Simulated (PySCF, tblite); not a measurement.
# C₇H₁₄BN: geometry, infrared bands and NMR shifts

What infrared bands and NMR shifts should C₇H₁₄BN (`NBC1(CC2CC2)CC1`) show?

Programs: tblite 0.8.0 and PySCF 2.14.0, with density-fitted response routines of our own. Each step states its level of theory. These are calculated values for one molecule in the gas phase, unless marked as measured. Atoms count from 0, in the outputs and in this text.

## Step 1: The starting structure

23 atoms, charge 0, multiplicity 1; geometry from: force field or distance geometry start.

Bonds of the start (Å): N0–B1 1.50, B1–C2 1.62, C2–C3 1.48, C3–C4 1.48, C4–C5 1.50, C5–C6 1.53, C2–C7 1.50, C7–C8 1.51, C8–C2 1.49, C6–C4 1.49, N0–H9 1.03, N0–H10 1.05, B1–H11 1.17, C3–H12 1.14, C3–H13 1.14, C4–H14 1.13, C5–H15 1.09, C5–H16 1.14, C6–H17 1.10, C6–H18 1.11, C7–H19 1.09, C7–H20 1.09, C8–H21 1.10, C8–H22 1.14.

## Step 2: Relaxing the molecule with GFN2-xTB

Job settings and geometry (Å):

```
{"job": {"kind": "relax", "xc": "GFN2-xTB", "basis": "xTB"}, "charge": 0, "multiplicity": 1}
N      2.662500     1.347100    -1.126800
B      2.375200     0.088700    -0.360000
C      0.879400    -0.365500     0.048900
C     -0.205500     0.124900    -0.836100
C     -1.622600    -0.209400    -0.552400
C     -2.290300     0.263500     0.705700
C     -2.755700     0.751500    -0.667200
C      0.860400    -1.731300     0.674600
C      0.634000    -0.499600     1.513200
H      3.508000     1.205800    -1.692400
H      2.794800     2.122900    -0.433900
H      3.261900    -0.560600     0.046800
H     -0.149400     1.260800    -0.770600
H      0.061400    -0.062500    -1.927800
H     -1.959300    -1.256400    -0.825800
H     -2.860800    -0.484200     1.261600
H     -1.885500     1.155300     1.279400
H     -2.619200     1.814500    -0.909900
H     -3.739200     0.330500    -0.955000
H      0.068200    -2.454800     0.484700
H      1.841100    -2.185100     0.846400
H     -0.353100    -0.397000     1.984400
H      1.488800    -0.232200     2.222200
```

Launch:

```sh
$ OMP_NUM_THREADS=1 python probes_run.py task.json out
```

This one command runs all jobs of the session in turn.

Output:

```text
step      E/eV     max force
  0    -712.95814    3.072
  1    -713.35950    0.856
  2    -713.47778    0.562
  3    -713.54724    0.584
  4    -713.60938    0.669
  5    -713.67622    0.731
  6    -713.74443    0.785
  7    -713.81386    0.811
  8    -713.89235    0.806
  9    -713.98304    0.773
 10    -714.08247    0.708
 11    -714.17884    0.841
 12    -714.24429    1.084
 13    -714.17927    2.569
 14    -714.32738    0.504
 15    -714.35935    0.382
 16    -714.41750    0.374
 17    -714.43052    0.398
 18    -714.44889    0.320
 19    -714.46014    0.299
 20    -714.46953    0.246
 21    -714.47959    0.275
 22    -714.49032    0.199
 23    -714.49825    0.145
 24    -714.50288    0.194
 25    -714.50680    0.205
 26    -714.51148    0.189
 27    -714.51885    0.187
 28    -714.52587    0.181
 29    -714.53167    0.177
 30    -714.53714    0.177
 31    -714.54252    0.120
 32    -714.54633    0.112
 33    -714.54846    0.088
 34    -714.54981    0.102
 35    -714.55111    0.099
 36    -714.55252    0.089
 37    -714.55407    0.071
 38    -714.55523    0.075
 39    -714.55636    0.072
 40    -714.55745    0.070
 41    -714.55854    0.070
 42    -714.55948    0.057
 43    -714.56022    0.067
 44    -714.56086    0.072
 45    -714.56154    0.064
 46    -714.56235    0.066
 47    -714.56326    0.072
 48    -714.56409    0.070
 49    -714.56475    0.060
 50    -714.56537    0.052
 51    -714.56610    0.087
 52    -714.56691    0.099
 53    -714.56772    0.079
 54    -714.56845    0.066
 55    -714.56912    0.066
 56    -714.56979    0.057
 57    -714.57054    0.068
 58    -714.57145    0.068
 59    -714.57263    0.075
 60    -714.57415    0.083
 61    -714.57587    0.082
 62    -714.57765    0.093
 63    -714.57942    0.084
 64    -714.58108    0.076
 65    -714.58234    0.118
 66    -714.58356    0.079
 67    -714.58474    0.084
 68    -714.58629    0.075
 69    -714.58733    0.096
 70    -714.58844    0.061
 71    -714.58926    0.060
 72    -714.58992    0.055
 73    -714.59068    0.070
 74    -714.59158    0.075
 75    -714.59230    0.055
 76    -714.59271    0.042
 77    -714.59297    0.042
 78    -714.59322    0.046
 79    -714.59344    0.059
 80    -714.59371    0.033
 81    -714.59399    0.033
 82    -714.59424    0.033
 83    -714.59451    0.034
 84    -714.59481    0.037
 85    -714.59515    0.051
 86    -714.59562    0.059
 87    -714.59627    0.055
 88    -714.59714    0.050
 89    -714.59812    0.055
 90    -714.59909    0.057
 91    -714.59999    0.061
 92    -714.60075    0.066
 93    -714.60113    0.145
 94    -714.60193    0.054
 95    -714.60262    0.072
 96    -714.60347    0.050
 97    -714.60391    0.045
 98    -714.60414    0.041
 99    -714.60437    0.036
100    -714.60460    0.037
101    -714.60485    0.042
102    -714.60506    0.031
103    -714.60522    0.027
104    -714.60539    0.033
105    -714.60558    0.040
106    -714.60575    0.036
107    -714.60588    0.021
108    -714.60598    0.021
109    -714.60610    0.024
110    -714.60622    0.031
111    -714.60633    0.023
112    -714.60641    0.018
113    -714.60645    0.016
114    -714.60649    0.016
115    -714.60653    0.014
116    -714.60658    0.020
117    -714.60664    0.020
118    -714.60670    0.017
119    -714.60675    0.020
120    -714.60682    0.021
121    -714.60692    0.026
122    -714.60702    0.024
123    -714.60714    0.026
124    -714.60726    0.025
125    -714.60741    0.026
126    -714.60763    0.031
127    -714.60790    0.034
128    -714.60817    0.034
129    -714.60841    0.034
130    -714.60862    0.037
131    -714.60884    0.040
132    -714.60908    0.041
133    -714.60933    0.038
134    -714.60953    0.028
135    -714.60966    0.025
136    -714.60973    0.015
137    -714.60978    0.015
138    -714.60983    0.018
139    -714.60990    0.022
140    -714.60997    0.022
141    -714.61004    0.022
142    -714.61009    0.016
143    -714.61014    0.018
144    -714.61019    0.017
145    -714.61023    0.013
146    -714.61026    0.012
147    -714.61031    0.017
148    -714.61037    0.024
149    -714.61045    0.023
150    -714.61053    0.018
151    -714.61059    0.016
152    -714.61065    0.018
153    -714.61071    0.018
154    -714.61077    0.017
155    -714.61082    0.017
156    -714.61088    0.019
157    -714.61093    0.022
158    -714.61097    0.016
159    -714.61100    0.013
160    -714.61103    0.013
161    -714.61106    0.015
162    -714.61109    0.017
163    -714.61112    0.013
164    -714.61115    0.011
165    -714.61116    0.009
```

Along the way: (not every step is listed)

| step | energy from step 0 (eV) | largest force (eV/Å) |
| --- | --- | --- |
| 0 | 0.0000 | 3.0717 |
| 1 | -0.4014 | 0.8564 |
| 2 | -0.5196 | 0.5617 |
| 3 | -0.5891 | 0.5837 |
| 4 | -0.6512 | 0.6695 |
| 5 | -0.7181 | 0.7313 |
| 6 | -0.7863 | 0.7847 |
| 7 | -0.8557 | 0.8106 |
| 8 | -0.9342 | 0.8063 |
| 23 | -1.5401 | 0.1448 |
| 38 | -1.5971 | 0.0746 |
| 53 | -1.6096 | 0.0789 |
| 68 | -1.6282 | 0.0746 |
| 83 | -1.6364 | 0.0341 |
| 98 | -1.6460 | 0.0411 |
| 113 | -1.6483 | 0.0156 |
| 128 | -1.6500 | 0.0345 |
| 143 | -1.6520 | 0.0180 |
| 158 | -1.6528 | 0.0158 |
| 160 | -1.6529 | 0.0130 |
| 161 | -1.6529 | 0.0148 |
| 162 | -1.6530 | 0.0169 |
| 163 | -1.6530 | 0.0128 |
| 164 | -1.6530 | 0.0110 |
| 165 | -1.6530 | 0.0086 |

Close pairs (by a distance rule), those that changed most:

| bond | before (Å) | after (Å) | change (Å) |
| --- | --- | --- | --- |
| N0–B1 | 1.501 | 1.383 | -0.119 |
| C8–H22 | 1.142 | 1.080 | -0.063 |
| C5–H16 | 1.135 | 1.080 | -0.055 |
| C4–H14 | 1.133 | 1.083 | -0.050 |
| C2–C3 | 1.483 | 1.529 | +0.045 |
| C3–H12 | 1.139 | 1.094 | -0.045 |
| B1–C2 | 1.616 | 1.572 | -0.043 |
| C3–H13 | 1.139 | 1.097 | -0.043 |

The end geometry stands in the next job.

## Step 3: Harmonic vibrations with GFN2-xTB

Job settings and geometry (Å):

```
{"job": {"kind": "ir", "xc": "GFN2-xTB", "basis": "xTB"}, "charge": 0, "multiplicity": 1}
N      2.645443     1.193462    -1.083114
B      2.413345     0.252447    -0.096786
C      0.981925    -0.352060     0.143751
C     -0.159698     0.244153    -0.679379
C     -1.563009    -0.165269    -0.293079
C     -2.319885     0.608485     0.744005
C     -2.710773     0.711358    -0.699098
C      0.935534    -1.838193     0.441583
C      0.672631    -0.862003     1.534332
H      3.549790     1.592144    -1.270079
H      1.933502     1.545392    -1.701021
H      3.323750    -0.095597     0.557442
H     -0.097269     1.334076    -0.606087
H     -0.000109    -0.026847    -1.729957
H     -1.748319    -1.231617    -0.331796
H     -2.976810     0.075495     1.415741
H     -1.833174     1.458049     1.199477
H     -2.489181     1.631112    -1.219661
H     -3.632465     0.248164    -1.018076
H      0.110708    -2.414499     0.051193
H      1.868962    -2.380990     0.452666
H     -0.336473    -0.763821     1.901260
H      1.426823    -0.736456     2.296764
```

Output:

```text
mode    cm-1     km/mol
  1      56.1      0.03
  2      77.4      6.49
  3      93.8      0.04
  4     136.8      0.94
  5     219.0      0.77
  6     276.6      0.55
  7     312.0      0.24
  8     334.1      0.05
  9     373.1      0.40
 10     396.7      1.41
 11     471.2      1.37
 12     577.5      0.38
 13     608.3    215.93
 14     711.8      1.47
 15     799.2      1.72
 16     803.2      0.14
 17     817.0     43.79
 18     835.8      2.07
 19     859.1      4.36
 20     880.1      1.13
 21     906.3      7.05
 22     915.4     30.59
 23     919.7      1.84
 24     956.8      3.10
 25     994.9      7.94
 26    1044.4      6.05
 27    1050.3      2.30
 28    1064.6      2.37
 29    1073.0      0.96
 30    1077.2      7.33
 31    1083.4      3.92
 32    1102.7     63.09
 33    1111.4      2.62
 34    1141.0      1.60
 35    1153.3      0.33
 36    1159.7      0.17
 37    1222.7      0.98
 38    1243.5      1.05
 39    1257.5      0.49
 40    1319.3      0.92
 41    1346.9     49.59
 42    1382.4    170.59
 43    1400.8      2.81
 44    1442.7      0.43
 45    1444.9      0.18
 46    1483.4      1.27
 47    1491.6      6.20
 48    1496.0      1.35
 49    1548.1    119.18
 50    2602.4    176.89
 51    2915.6     63.52
 52    2950.0     39.17
 53    3044.5     26.46
 54    3079.9     18.35
 55    3080.7     12.54
 56    3084.5      9.10
 57    3085.1     51.19
 58    3085.6     32.08
 59    3091.9     47.26
 60    3102.8     95.57
 61    3111.7     40.09
 62    3486.0      0.20
 63    3521.0      0.67
```

Which atoms move in the most intense modes:

| cm⁻¹ | km/mol | atoms |
| --- | --- | --- |
| 608 | 215.9 | H10 48 %, H9 22 %, N0 21 % |
| 1103 | 63.1 | H11 35 %, C7 10 % |
| 1382 | 170.6 | B1 40 %, C2 15 % |
| 1548 | 119.2 | H10 38 %, H9 36 %, N0 18 % |
| 2602 | 176.9 | H11 92 % |
| 2916 | 63.5 | H13 87 % |
| 3085 | 51.2 | H17 54 %, H18 35 % |
| 3103 | 95.6 | H16 27 %, H18 24 %, H17 21 %, H15 15 % |

## Step 4: Shielding tensors: PBE0/pcSseg-1

Same as in step 3 but for these lines:

```diff
@@ -1,2 +1,2 @@
-{"job": {"kind": "ir", "xc": "GFN2-xTB", "basis": "xTB"}, "charge": 0, "multiplicity": 1}
+{"job": {"kind": "nmr", "xc": "PBE0", "basis": "pcSseg-1"}, "charge": 0, "multiplicity": 1}
 N      2.645443     1.193462    -1.083114
```

Level: GIAO PBE0/pcSseg-1 NMR shielding, non-relativistic, gas phase.

Output:

```text
coarse grid: 18432 points
cycle   1  E = -354.1625268248  dE =  1.275e+00  |g| = 5.116e-01  |ddm| = 4.174e+00
cycle   2  E = -354.1535305138  dE =  8.996e-03  |g| = 5.743e-01  |ddm| = 1.026e+00
cycle   3  E = -354.2344407478  dE = -8.091e-02  |g| = 5.625e-02  |ddm| = 5.669e-01
cycle   4  E = -354.2350371871  dE = -5.964e-04  |g| = 2.563e-02  |ddm| = 7.072e-02
cycle   5  E = -354.2351839819  dE = -1.468e-04  |g| = 6.575e-03  |ddm| = 2.366e-02
cycle   6  E = -354.2351926111  dE = -8.629e-06  |g| = 1.872e-03  |ddm| = 6.200e-03
final grid: 175864 points
cycle   7  E = -354.2867821053  dE = -8.791e-05  |g| = 1.165e-02  |ddm| = 5.666e-02
cycle   8  E = -354.2867682825  dE =  1.382e-05  |g| = 1.397e-02  |ddm| = 2.395e-02
cycle   9  E = -354.2868171635  dE = -4.888e-05  |g| = 7.780e-04  |ddm| = 1.323e-02
cycle  10  E = -354.2868172883  dE = -1.248e-07  |g| = 3.106e-04  |ddm| = 1.194e-03
cycle  11  E = -354.2868173101  dE = -2.179e-08  |g| = 7.442e-05  |ddm| = 3.183e-04
cycle  12  E = -354.2868173113  dE = -1.262e-09  |g| = 1.975e-05  |ddm| = 9.033e-05
cycle  13  E = -354.2868173114  dE = -9.652e-11  |g| = 4.626e-06  |ddm| = 2.399e-05
converged SCF energy = -354.2868173114

GIAO shielding tensors (ppm)
atom      isotropic    diamagn.    paramagn.     s11        s22        s33       span
  0 N      159.858     316.906    -157.048     65.875    192.744    220.956    155.080
  1 B       58.508     194.456    -135.947     13.351     54.282    107.892     94.541
  2 C      173.564     253.294     -79.730    122.330    173.569    224.792    102.463
  3 C      149.436     246.923     -97.488    130.836    150.962    166.508     35.672
  4 C      179.325     246.957     -67.632    150.120    169.534    218.322     68.202
  5 C      178.031     252.573     -74.541    145.212    177.241    211.641     66.429
  6 C      182.077     256.108     -74.031    151.210    177.927    217.093     65.883
  7 C      179.184     254.736     -75.552    154.270    177.072    206.210     51.940
  8 C      176.301     252.009     -75.707    145.834    177.699    205.370     59.536
  9 H       27.559      28.070      -0.511     22.540     23.676     36.461     13.922
 10 H       27.722      33.222      -5.500     21.709     28.814     32.643     10.934
 11 H       27.437      31.221      -3.784     25.434     25.567     31.310      5.876
 12 H       31.119      35.297      -4.178     24.593     33.112     35.652     11.059
 13 H       29.370      33.329      -3.959     23.533     30.046     34.531     10.997
 14 H       31.490      32.916      -1.427     23.530     31.424     39.514     15.984
 15 H       31.310      30.800       0.510     26.078     26.500     41.352     15.275
 16 H       31.715      32.495      -0.780     27.033     29.153     38.959     11.926
 17 H       31.794      32.214      -0.420     25.302     29.611     40.468     15.165
 18 H       31.298      30.598       0.700     24.971     26.939     41.983     17.012
 19 H       31.191      33.541      -2.350     24.273     30.649     38.653     14.380
 20 H       31.264      32.350      -1.086     24.803     27.184     41.805     17.002
 21 H       30.441      33.734      -3.293     22.589     30.187     38.547     15.958
 22 H       31.219      32.237      -1.018     24.675     27.165     41.816     17.141
```

Wall time 87 s (1 thread of Arm Neoverse N1, shared host); peak memory 1.1 GiB.

Shifts follow as δ = σ(reference) − σ, with reference shieldings (ppm) from runs at the same level and on the same kind of geometry: ¹H TMS 31.72, ¹³C TMS 186.9, ¹⁵N NH3 267.7, ¹¹B BF3·OEt2 100.1. The references are single molecules in the gas phase, so shifts against H2O, NH3, PH3, H3PO4 or CFCl3 are not on the usual liquid scales and can be off by tens of ppm. Atoms listed in one row are averaged.

| atoms | environment | σ (ppm) | δ (ppm) | δ scaled to CDCl3 |
| --- | --- | --- | --- | --- |
| C3 | sp3 CH2 | 149.4 | 37.5 | 34.7 |
| C2 | three-membered-ring carbon | 173.6 | 13.4 | 11.1 |
| C7, C8 | three-membered-ring carbon | 177.7 | 9.2 | 7.0 |
| C4 | three-membered-ring carbon | 179.3 | 7.6 | 5.5 |
| C5, C6 | three-membered-ring carbon | 180.1 | 6.9 | 4.8 |
| H11 | hydrogen on a boron bonded to C, N | 27.44 | 4.28 | – |
| H9, H10 | hydrogen on a nitrogen bonded to B | 27.64 | 4.08 | – |
| H12, H13 | hydrogen on an sp3 CH2 | 30.24 | 1.47 | 1.49 |
| H19, H21 | hydrogen on a three-membered-ring carbon | 30.82 | 0.90 | 0.95 |
| H20, H22 | hydrogen on a three-membered-ring carbon | 31.24 | 0.48 | 0.55 |
| H15, H18 | hydrogen on a three-membered-ring carbon | 31.30 | 0.41 | 0.49 |
| H14 | hydrogen on a three-membered-ring carbon | 31.49 | 0.23 | 0.32 |
| H16, H17 | hydrogen on a three-membered-ring carbon | 31.75 | -0.04 | 0.07 |
| N0 | nitrogen bonded to B, 2 H | 159.9 | 107.9 | – |
| B1 | boron bonded to C, N, H | 58.5 | 41.6 | – |

The scaled column applies a straight-line fit of computed shieldings to shifts measured in CDCl3 (root-mean-square error 0.16 ppm for H, 1.9 ppm for C).

Charges from the same density, by scheme (e):

| atoms | Mulliken | IAO | Hirshfeld | ESP fit |
| --- | --- | --- | --- | --- |
| N0 | -0.44 | -0.52 | -0.23 | -0.84 |
| B1 | 0.39 | 0.11 | 0.12 | 0.21 |
| C2 | -0.56 | -0.12 | -0.06 | 0.24 |
| C3 | -0.03 | -0.25 | -0.07 | -0.61 |
| C4 | -0.35 | -0.13 | -0.03 | 0.16 |
| C5, C6 | -0.19 | -0.30 | -0.09 | -0.34 |
| C7, C8 | -0.16 | -0.28 | -0.09 | -0.30 |

Mayer bond orders: N0–B1 1.39, B1–C2 0.92, C2–C3 1.03, C3–C4 1.03, C4–C5 0.95, C5–C6 0.98, C2–C7 0.92, C7–C8 0.97, C8–C2 0.95, C6–C4 0.97.

Ring of atoms C2, C7, C8: NICS(0) -44.4, NICS(1) -8.3, NICS(1)zz -26.0 ppm (means of both faces).

In rings of three or four atoms NICS is ruled by the nearby σ bonds, so it says little on aromaticity.

Ring of atoms C4, C5, C6: NICS(0) -44.3, NICS(1) -8.8, NICS(1)zz -22.3 ppm (means of both faces).

In rings of three or four atoms NICS is ruled by the nearby σ bonds, so it says little on aromaticity.

## Step 5: Summary of results

```
                                                               quantity                                                value
                              strongest single infrared mode (GFN2-xTB)                                 608 cm⁻¹, 216 km/mol
                                           zero-point energy (GFN2-xTB)                                       125.4 kcal/mol
¹³C shifts against TMS (PBE0/pcSseg-1, means over atoms taken as alike)                        37.5, 13.4, 9.2, 7.6, 6.9 ppm
 ¹H shifts against TMS (PBE0/pcSseg-1, means over atoms taken as alike)  4.28, 4.08, 1.47, 0.90, 0.48, 0.41, 0.23, -0.04 ppm
                                 ¹⁵N shifts against NH3 (PBE0/pcSseg-1)                                            107.9 ppm
                            ¹¹B shifts against BF3·OEt2 (PBE0/pcSseg-1)                                             41.6 ppm
```

Over 165 steps the energy fell by 1.653 eV; of the close pairs, N0–B1 changed most, 1.501 to 1.383 Å. All 63 modes are real, so the xTB geometry is a minimum. The strongest single mode, at 608 cm⁻¹, has its largest shares on H10, H9 and N0 (the list is cut at 3 atoms). Unscaled tight-binding wavenumbers are off by several per cent, some by more. Its intensities can rank the bands wrongly. At PBE0/pcSseg-1: Shielding is most anisotropic at N0 (span 155 ppm, paramagnetic term -157 ppm).
